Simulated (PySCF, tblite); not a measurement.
# C2H6F3Ge2N3: geometry, infrared bands and NMR shifts

What infrared bands and NMR shifts should C2H6F3Ge2N3 (`N#[C][Ge@@H]([NH][GeH2][NH2])[C](F)(F)F`) show?

Computed with tblite 0.8.0 and PySCF 2.14.0, with density-fitted response routines of our own, on a single molecule in the gas phase. Atoms are numbered from 0 throughout.

### Step 1. The molecule as given

16 atoms, charge 0, multiplicity 1; geometry from: force field or distance geometry start.

Bonds of the start (Å): N0–C1 1.14, C1–Ge2 1.88, Ge2–N3 1.82, N3–Ge4 1.83, Ge4–N5 1.87, Ge2–C6 1.95, C6–F7 1.39, C6–F8 1.39, C6–F9 1.37, Ge2–H10 1.57, N3–H11 1.04, Ge4–H12 1.55, Ge4–H13 1.55, N5–H14 1.03, N5–H15 1.04.

### Step 2. Geometry optimisation with GFN2-xTB

The job: settings as JSON, then the geometry in Å.

```
{"job": {"kind": "relax", "xc": "GFN2-xTB", "basis": "xTB"}, "charge": 0, "multiplicity": 1}
N     -1.385200     3.429500     0.204500
C     -1.252500     2.308300     0.049300
Ge    -0.982100     0.456900    -0.154000
N      0.288300    -0.274800     0.931000
Ge     2.021500     0.121800     0.512600
N      2.680000    -1.279000    -0.537000
C     -2.656800    -0.483500     0.195200
F     -2.997100    -0.221000     1.515100
F     -2.328100    -1.835600     0.157600
F     -3.658400    -0.166500    -0.689700
H     -0.675400     0.172000    -1.663300
H      0.061900    -0.324400     1.946200
H      2.152400     1.459200    -0.259100
H      2.865400     0.202300     1.809700
H      2.160400    -2.155400    -0.395200
H      3.698200    -1.400900    -0.366800
```

On the command line:

```sh
$ OMP_NUM_THREADS=1 python probes_run.py task.json out
```

The driver reads the jobs from task.json and runs them one after another.

The program printed:

```text
step      E/eV     max force
  0    -928.01732    1.906
  1    -928.24005    1.215
  2    -928.37203    1.827
  3    -928.35372    3.622
  4    -928.43601    0.545
  5    -928.45333    0.324
  6    -928.47125    0.607
  7    -928.48238    0.389
  8    -928.49505    0.351
  9    -928.50775    0.311
 10    -928.51651    0.330
 11    -928.52137    0.186
 12    -928.52457    0.176
 13    -928.52762    0.245
 14    -928.53121    0.215
 15    -928.53486    0.167
 16    -928.53816    0.146
 17    -928.54087    0.159
 18    -928.54274    0.113
 19    -928.54403    0.083
 20    -928.54521    0.081
 21    -928.54663    0.149
 22    -928.54848    0.194
 23    -928.55051    0.164
 24    -928.55217    0.106
 25    -928.55336    0.084
 26    -928.55436    0.104
 27    -928.55551    0.118
 28    -928.55693    0.097
 29    -928.55854    0.115
 30    -928.56030    0.114
 31    -928.56237    0.169
 32    -928.56472    0.183
 33    -928.56665    0.115
 34    -928.56777    0.060
 35    -928.56841    0.073
 36    -928.56908    0.099
 37    -928.57001    0.124
 38    -928.57126    0.098
 39    -928.57242    0.092
 40    -928.57313    0.080
 41    -928.57411    0.085
 42    -928.57559    0.086
 43    -928.57639    0.094
 44    -928.57705    0.076
 45    -928.57779    0.078
 46    -928.57898    0.132
 47    -928.58035    0.147
 48    -928.58139    0.143
 49    -928.58216    0.097
 50    -928.58268    0.062
 51    -928.58312    0.057
 52    -928.58371    0.084
 53    -928.58428    0.101
 54    -928.58474    0.065
 55    -928.58508    0.058
 56    -928.58536    0.046
 57    -928.58561    0.057
 58    -928.58586    0.057
 59    -928.58613    0.040
 60    -928.58638    0.042
 61    -928.58665    0.059
 62    -928.58703    0.073
 63    -928.58770    0.106
 64    -928.58877    0.114
 65    -928.59001    0.107
 66    -928.59107    0.063
 67    -928.59166    0.069
 68    -928.59216    0.067
 69    -928.59282    0.093
 70    -928.59369    0.096
 71    -928.59476    0.072
 72    -928.59556    0.101
 73    -928.59685    0.129
 74    -928.59866    0.133
 75    -928.60116    0.186
 76    -928.60382    0.185
 77    -928.60552    0.216
 78    -928.60641    0.064
 79    -928.60706    0.052
 80    -928.60729    0.057
 81    -928.60761    0.056
 82    -928.60815    0.072
 83    -928.60869    0.057
 84    -928.60892    0.049
 85    -928.60903    0.025
 86    -928.60913    0.027
 87    -928.60923    0.027
 88    -928.60935    0.036
 89    -928.60954    0.043
 90    -928.60981    0.040
 91    -928.61011    0.038
 92    -928.61032    0.027
 93    -928.61044    0.024
 94    -928.61052    0.021
 95    -928.61061    0.035
 96    -928.61073    0.033
 97    -928.61088    0.040
 98    -928.61101    0.035
 99    -928.61113    0.035
100    -928.61122    0.035
101    -928.61128    0.027
102    -928.61132    0.017
103    -928.61135    0.015
104    -928.61139    0.022
105    -928.61145    0.027
106    -928.61152    0.032
107    -928.61158    0.021
108    -928.61161    0.011
109    -928.61162    0.011
110    -928.61164    0.013
111    -928.61167    0.023
112    -928.61173    0.030
113    -928.61179    0.026
114    -928.61183    0.015
115    -928.61185    0.012
116    -928.61187    0.011
117    -928.61190    0.018
118    -928.61193    0.020
119    -928.61197    0.014
120    -928.61199    0.012
121    -928.61200    0.009
```

Along the way: (not every step is listed) (the energy doesn't fall at every step)

```tsv
step	energy from step 0 (eV)	largest force (eV/Å)
0	0.0000	1.9060
1	-0.2227	1.2153
2	-0.3547	1.8265
3	-0.3364	3.6224
4	-0.4187	0.5448
5	-0.4360	0.3236
6	-0.4539	0.6071
7	-0.4651	0.3887
8	-0.4777	0.3515
18	-0.5254	0.1133
28	-0.5396	0.0966
38	-0.5539	0.0976
48	-0.5641	0.1432
58	-0.5685	0.0574
68	-0.5748	0.0666
78	-0.5891	0.0635
88	-0.5920	0.0360
98	-0.5937	0.0354
108	-0.5943	0.0109
116	-0.5945	0.0112
117	-0.5946	0.0179
118	-0.5946	0.0202
119	-0.5947	0.0145
120	-0.5947	0.0124
121	-0.5947	0.0088
```

Close pairs (by a distance rule), those that changed most:

```tsv
bond	before (Å)	after (Å)	change (Å)
Ge4–N5	1.870	1.800	-0.070
Ge2–H10	1.566	1.497	-0.069
Ge2–C6	1.952	2.014	+0.061
C1–Ge2	1.882	1.933	+0.051
Ge4–H12	1.550	1.500	-0.050
C6–F8	1.392	1.344	-0.048
C6–F7	1.388	1.346	-0.042
Ge4–H13	1.550	1.511	-0.038
```

The next job starts from the end point, and lists it.

### Step 3. Infrared spectrum with GFN2-xTB

The job: settings as JSON, then the geometry in Å.

```
{"job": {"kind": "ir", "xc": "GFN2-xTB", "basis": "xTB"}, "charge": 0, "multiplicity": 1}
N     -1.707525     3.393719    -0.282036
C     -1.414397     2.288066    -0.276160
Ge    -0.851436     0.439097    -0.233498
N      0.365419     0.111238     1.037077
Ge     2.179349     0.033632     0.774172
N      2.335567    -1.095533    -0.619155
C     -2.506959    -0.586439     0.278559
F     -2.784039    -0.437217     1.587473
F     -2.362354    -1.905801     0.065991
F     -3.603297    -0.207102    -0.393773
H     -0.347858     0.028449    -1.582009
H      0.059017     0.215529     1.993477
H      2.750109     1.340195     0.309121
H      2.726500    -0.379802     2.120844
H      1.896755    -2.001316    -0.513052
H      3.257548    -1.227769    -1.010961
```

The program printed:

```text
mode    cm-1     km/mol
  1     -10.3      0.03
  2      19.7      0.34
  3      44.5      0.39
  4      59.3      4.91
  5      63.2      6.40
  6      97.8      3.78
  7     122.1      2.88
  8     183.8      2.82
  9     199.7      3.67
 10     211.4      7.06
 11     245.7     30.61
 12     281.6     32.76
 13     304.1     56.89
 14     316.8     63.38
 15     333.2     21.89
 16     447.7     54.90
 17     454.8      7.04
 18     458.9      0.43
 19     471.0     24.43
 20     508.1     11.63
 21     560.0    262.29
 22     598.9     46.48
 23     620.5    102.61
 24     638.9     10.54
 25     653.2     34.28
 26     668.5    414.11
 27     676.8     37.19
 28     745.4    261.68
 29     800.4    102.87
 30     821.3     86.05
 31    1024.1    220.95
 32    1037.2    241.52
 33    1087.3    213.81
 34    1107.8     67.94
 35    1476.2     47.49
 36    1897.3    346.14
 37    1993.1    389.39
 38    2017.3    237.84
 39    2334.5     29.94
 40    3405.8      4.03
 41    3415.4      0.92
 42    3442.2      0.12
```

Which atoms move in the most intense modes:

```tsv
cm⁻¹	km/mol	atoms
560	262.3	N5 26 %, H14 18 %, N3 17 %, H15 15 %
668	414.1	H13 52 %, N3 18 %
745	261.7	N3 49 %, H13 12 %
1024	220.9	C6 69 %, F7 18 %, F8 10 %
1037	241.5	C6 70 %, F9 16 %, F8 10 %
1897	346.1	H13 95 %
1993	389.4	H12 95 %
2017	237.8	H10 98 %
```

### Step 4. Shielding tensors: PBE0/pcSseg-1

Settings changed since step 3:

```diff
@@ -1,2 +1,2 @@
-{"job": {"kind": "ir", "xc": "GFN2-xTB", "basis": "xTB"}, "charge": 0, "multiplicity": 1}
+{"job": {"kind": "nmr", "xc": "PBE0", "basis": "pcSseg-1"}, "charge": 0, "multiplicity": 1}
 N     -1.707525     3.393719    -0.282036
```

With the program's defaults for keys left out, this is: GIAO PBE0/pcSseg-1 NMR shielding, non-relativistic, gas phase.

The program printed:

```text
coarse grid: 71288 points
cycle   1  E = -4695.7743969593  dE =  2.994e-02  |g| = 1.596e+00  |ddm| = 4.016e+00
cycle   2  E = -4695.3260027635  dE =  4.484e-01  |g| = 2.201e+00  |ddm| = 1.943e+00
cycle   3  E = -4696.0208863359  dE = -6.949e-01  |g| = 4.631e-01  |ddm| = 1.394e+00
cycle   4  E = -4696.0574980706  dE = -3.661e-02  |g| = 1.886e-01  |ddm| = 3.192e-01
cycle   5  E = -4696.0642028951  dE = -6.705e-03  |g| = 5.704e-02  |ddm| = 1.209e-01
cycle   6  E = -4696.0647463165  dE = -5.434e-04  |g| = 7.938e-03  |ddm| = 3.713e-02
cycle   7  E = -4696.0647544370  dE = -8.121e-06  |g| = 4.503e-03  |ddm| = 8.712e-03
cycle   8  E = -4696.0647582637  dE = -3.827e-06  |g| = 5.985e-04  |ddm| = 3.321e-03
final grid: 148512 points
cycle   9  E = -4696.0647093920  dE =  3.827e-08  |g| = 8.702e-04  |ddm| = 1.622e-03
cycle  10  E = -4696.0647090293  dE =  3.627e-07  |g| = 1.587e-03  |ddm| = 1.557e-03
cycle  11  E = -4696.0647095329  dE = -5.036e-07  |g| = 2.364e-04  |ddm| = 1.015e-03
cycle  12  E = -4696.0647095442  dE = -1.129e-08  |g| = 4.430e-05  |ddm| = 1.536e-04
cycle  13  E = -4696.0647095446  dE = -4.002e-10  |g| = 1.068e-05  |ddm| = 3.675e-05
converged SCF energy = -4696.0647095446

GIAO shielding tensors (ppm)
atom      isotropic    diamagn.    paramagn.     s11        s22        s33       span
  0 N      -91.335     337.401    -428.735   -296.175   -283.731    305.903    602.078
  1 C       65.690     264.108    -198.419    -49.302    -44.656    291.027    340.329
  2 Ge    1448.296    2755.756   -1307.460   1355.662   1401.912   1587.314    231.652
  3 N      255.464     331.938     -76.474    235.642    255.234    275.515     39.873
  4 Ge    1354.166    2754.931   -1400.765   1280.454   1332.465   1449.580    169.126
  5 N      257.728     317.630     -59.902    209.587    261.012    302.583     92.996
  6 C       49.660     251.934    -202.274     46.243     47.254     55.484      9.241
  7 F      244.081     473.944    -229.863    148.225    249.563    334.456    186.231
  8 F      243.295     475.295    -232.000    149.839    246.698    333.348    183.508
  9 F      241.580     470.648    -229.068    146.359    250.565    327.815    181.456
 10 H       26.209      28.672      -2.464     18.769     23.153     36.704     17.935
 11 H       31.244      33.936      -2.692     20.476     29.236     44.020     23.544
 12 H       26.546      28.663      -2.117     19.647     21.604     38.388     18.740
 13 H       26.224      27.968      -1.744     19.015     21.003     38.653     19.638
 14 H       31.631      32.034      -0.403     23.355     28.785     42.752     19.397
 15 H       31.651      28.677       2.974     23.039     26.216     45.699     22.660
```

Wall time 4.3 min (1 thread of Intel Xeon at 2.50GHz, shared host); peak memory 1.1 GiB.

The references, computed at this level on geometries of the same kind, shield at (ppm): 1H TMS 31.72, 13C TMS 186.9, 19F CFCl3 170.9, 15N NH3 267.7, 73Ge GeMe4 1331. Their shielding less the atom's gives the shift. The references are single molecules in the gas phase, so shifts against H2O, NH3, PH3, H3PO4 or CFCl3 are not on the usual liquid scales and can be off by tens of ppm. Atoms listed in one row are averaged.

```tsv
atoms	environment	σ (ppm)	δ (ppm)
C6	CF3 carbon	49.7	137.3
C1	nitrile carbon	65.7	121.2
H10	hydrogen on a germanium bonded to 2 C, N	26.21	5.51
H13	hydrogen on a germanium bonded to 2 N	26.22	5.49
H12	hydrogen on a germanium bonded to 2 N	26.55	5.17
H11	hydrogen on a nitrogen bonded to 2 Ge	31.24	0.47
H14, H15	hydrogen on a nitrogen bonded to Ge	31.64	0.08
N0	nitrile nitrogen	-91.3	359.1
N3	nitrogen bonded to 2 Ge, H	255.5	12.3
N5	nitrogen bonded to Ge, 2 H	257.7	10.0
Ge4	germanium bonded to 2 N, 2 H	1354	-23
Ge2	germanium bonded to 2 C, N, H	1448	-117
F7, F8, F9	fluorine of a CF3 group	243.0	-72.0
```

Charges from the same density, by scheme (e):

```tsv
atoms	Mulliken	IAO	Hirshfeld	ESP fit
N0	-0.22	-0.19	-0.20	-0.39
C1	-0.20	-0.16	-0.05	0.22
Ge2	0.92	0.89	0.43	0.34
N3	-0.98	-0.87	-0.33	-0.66
Ge4	0.80	0.90	0.43	0.65
N5	-0.67	-0.82	-0.32	-0.91
C6	0.54	0.57	0.17	0.34
F7, F8, F9	-0.27	-0.28	-0.10	-0.15
```

Mayer bond orders: N0–C1 2.96, C1–Ge2 0.75, Ge2–N3 0.94, N3–Ge4 0.80, Ge4–N5 0.95, Ge2–C6 0.80, C6–F7 0.95, C6–F8 0.96, C6–F9 0.97.

### Step 5. Summary of results

| quantity | value |
| --- | --- |
| strongest single infrared mode (GFN2-xTB) | 668 cm⁻¹, 414 km/mol |
| zero-point energy (GFN2-xTB) | 51.2 kcal/mol |
| 13C shifts against TMS (PBE0/pcSseg-1) | 137.3, 121.2 ppm |
| 1H shifts against TMS (PBE0/pcSseg-1, means over atoms taken as alike) | 5.51, 5.49, 5.17, 0.47, 0.08 ppm |
| 15N shifts against NH3 (PBE0/pcSseg-1) | 359.1, 12.3, 10.0 ppm |
| 73Ge shifts against GeMe4 (PBE0/pcSseg-1) | -23, -117 ppm |
| 19F shifts against CFCl3 (PBE0/pcSseg-1, means over atoms taken as alike) | -72.0 ppm |

What this shows: Over 121 steps the energy fell by 0.595 eV; of the close pairs, Ge4–N5 changed most, 1.870 to 1.800 Å. The lowest mode is slightly imaginary (10i cm⁻¹), a soft motion within the noise of the Hessian, so the minimum is not strictly shown. The strongest single mode, at 668 cm⁻¹, moves mainly H13. GFN2-xTB is a fitted tight-binding method: band positions and strengths are rough. Its intensities can rank the bands wrongly. At PBE0/pcSseg-1: Shielding is most anisotropic at N0 (span 602 ppm, paramagnetic term -429 ppm). Spin-orbit coupling is left out, which matters for shieldings and couplings at and beside the heavy atoms.
